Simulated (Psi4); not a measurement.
# USCAN/def2-SV(P) (core potential, sweep point 1) run of InHCl (SMILES [Cl][InH])

Aim: the vertical electron affinity of InHCl at USCAN/def2-SV(P) (core potential, sweep point 1), from 2 runs. 

The calculation is run with Psi4 1.11.

**1. The molecule**

InHCl: 3 atoms, total charge 0, spin state doublet. As SMILES, `[Cl][InH]`. Geometry: relaxed at PBE0-D4/def2-TZVP.

Bond lengths: Cl1–In2 2.365 Å, In2–H3 1.773 Å. Angles: Cl1–In2–H3 115.3°.

**2. A single-point energy at USCAN/def2-SV(P) (core potential, sweep point 1)**

File clhin.in:

```
memory 1600 MB

molecule mol {
  0 2
  Cl    -1.649800     0.396800    -0.867400
  In     0.409500     0.542400     0.286100
  H      1.229400    -1.003900     0.568100
  units angstrom
  symmetry c1
}

set {
  basis                def2-SV(P)
  reference            uks
  puream               true
  scf_type             pk
  dft_radial_points    99
  dft_spherical_points 590
  maxiter              150
}

energy_value, wavefunction = energy('scan', return_wfn=True)
print_variables()
```

Launch:

```
$ psi4 -n 1 clhin.in clhin.out
```

clhin.out, shortened:

```text
[...]
    !!!  WARNING: ECP capability is in beta. Please check occupations closely.  !!!
[...]
  Running in c1 symmetry.
[...]
  Nuclear repulsion =   88.717601164286492
[...]
  Multiplicity = 2
[...]
  Nalpha       = 20
  Nbeta        = 19
[...]
    Number of basis functions: 46
[...]
   @UKS iter   1:  -650.82156183865800   -8.92541e-01   7.36912e-03 DIIS/ADIIS
[...]
   @UKS iter  10:  -650.88590093636321   -3.88445e-09   2.09036e-07 DIIS
[...]
   @S^2 Observed:                7.585586567E-01
[...]
    Orbital Energies [Eh]
    ---------------------
    Alpha Occupied:
       1A   -101.166788     2A     -9.336409     3A     -7.083944
       4A     -7.078823     5A     -7.078333     6A     -4.651122
       7A     -3.051184     8A     -3.044987     9A     -3.043026
      10A     -0.764457    11A     -0.734947    12A     -0.732015
      13A     -0.730278    14A     -0.728242    15A     -0.704284
      16A     -0.404738    17A     -0.313440    18A     -0.277144
      19A     -0.275030    20A     -0.205620
    Alpha Virtual:
      21A     -0.095445    22A     -0.013795    23A      0.041067
      24A      0.131279    25A      0.162210    26A      0.176796
[...]
  @UKS Final Energy:  -650.88590093636321
   => Energetics <=
    Nuclear Repulsion Energy =             88.7176011642864921
    One-Electron Energy =               -1148.1116176946979976
    Two-Electron Energy =                 453.9428019763706743
    DFT Exchange-Correlation Energy =     -45.4346863823222549
    Empirical Dispersion Energy =           0.0000000000000000
    VV10 Nonlocal Energy =                  0.0000000000000000
    Total Energy =                       -650.8859009363632140
[...]
 Multipole Moments:
 ------------------------------------------------------------------------------------
     Multipole            Electronic (a.u.)      Nuclear  (a.u.)        Total (a.u.)
 ------------------------------------------------------------------------------------
 L = 1.  Multiply by 2.5417464519 to convert [e a0] to [Debye]
 Dipole X            :         35.3221608          -34.3160511            1.0061097
 Dipole Y            :          4.5406316           -4.3716373            0.1689943
 Dipole Z            :          0.0000000            0.0000000            0.0000000
 Magnitude           :                                                    1.0202038
[...]
```

Run time: 6.3 s. Hardware: 1 thread of Intel Xeon 6975P-C (Granite Rapids), shared host; peak memory 0.69 GiB.

**3. The singlet anion**

File input.inp:

```
memory 1600 mb

molecule {
  -1 1
  Cl    -1.649800     0.396800    -0.867400
  In     0.409500     0.542400     0.286100
  H      1.229400    -1.003900     0.568100
  symmetry c1
}

set basis def2-SV(P)
set puream true
set scf_type pk
set dft_radial_points 99
set dft_spherical_points 590

e, wfn = energy('scan', return_wfn=True)
```

Launch:

```
$ psi4 -i input.inp -o input.out -n 1
```

input.out, shortened:

```text
[...]
    !!!  WARNING: ECP capability is in beta. Please check occupations closely.  !!!
[...]
  Running in c1 symmetry.
[...]
  Nuclear repulsion =   88.717601164286492
[...]
  Multiplicity = 1
[...]
  Nalpha       = 20
  Nbeta        = 20
[...]
    Number of basis functions: 46
[...]
   @RKS iter   1:  -650.80064475208837   -8.71624e-01   9.68303e-03 ADIIS/DIIS
[...]
   @RKS iter   8:  -650.93680560472831   -1.72429e-07   9.62331e-07 DIIS
[...]
    Orbital Energies [Eh]
    ---------------------
    Doubly Occupied:
       1A   -100.955087     2A     -9.125759     3A     -6.871565
       4A     -6.869152     5A     -6.867652     6A     -4.397310
       7A     -2.797352     8A     -2.791945     9A     -2.787199
      10A     -0.544821    11A     -0.478928    12A     -0.478926
      13A     -0.474158    14A     -0.472095    15A     -0.463903
      16A     -0.171350    17A     -0.087353    18A     -0.080361
      19A     -0.072330    20A      0.046507
[...]
  @RKS Final Energy:  -650.93680560472831
   => Energetics <=
    Nuclear Repulsion Energy =             88.7176011642864921
    One-Electron Energy =               -1157.0967446941765502
    Two-Electron Energy =                 463.1163333935236892
    DFT Exchange-Correlation Energy =     -45.6739954683619445
    Empirical Dispersion Energy =           0.0000000000000000
    VV10 Nonlocal Energy =                  0.0000000000000000
    Total Energy =                       -650.9368056047283062
[...]
 Multipole Moments:
 ------------------------------------------------------------------------------------
     Multipole            Electronic (a.u.)      Nuclear  (a.u.)        Total (a.u.)
 ------------------------------------------------------------------------------------
 L = 1.  Multiply by 2.5417464519 to convert [e a0] to [Debye]
 Dipole X            :         34.3727508          -34.3160511            0.0566997
 Dipole Y            :          4.2266564           -4.3716373           -0.1449809
 Dipole Z            :          0.0000022            0.0000000            0.0000022
 Magnitude           :                                                    0.1556737
[...]
```

Wall time 4.2 s (1 thread of Intel Xeon 6975P-C (Granite Rapids), shared host); peak memory 0.69 GiB.

**4. What came out**

Level: USCAN/def2-SV(P) (core potential, sweep point 1).

| quantity | value |
| --- | --- |
| doublet InHCl: total energy | -650.88590 Eh |
| doublet InHCl: dipole moment | 2.59 D |
| doublet InHCl: HOMO energy (highest over α and β) | -5.60 eV |
| doublet InHCl: LUMO energy (lowest over α and β) | -3.88 eV |
| doublet InHCl: ⟨S²⟩ | 0.759 |
| singlet anion: total energy | -650.93681 Eh |
| singlet anion: HOMO energy | 1.27 eV |
| singlet anion: LUMO energy | 3.07 eV |
| singlet anion: HOMO–LUMO gap (to an unbound level, set by the basis) | 1.80 eV |
| vertical electron affinity (to the singlet anion) | 1.385 eV |

At fixed nuclei the extra electron is bound by 1.39 eV (134 kJ/mol). The basis has no diffuse functions, so the error can be as large as this value. The HOMO (singlet anion) lies at positive energy, 1.27 eV, as semi-local functionals often give for anions; only total energies tell whether the electron is bound.
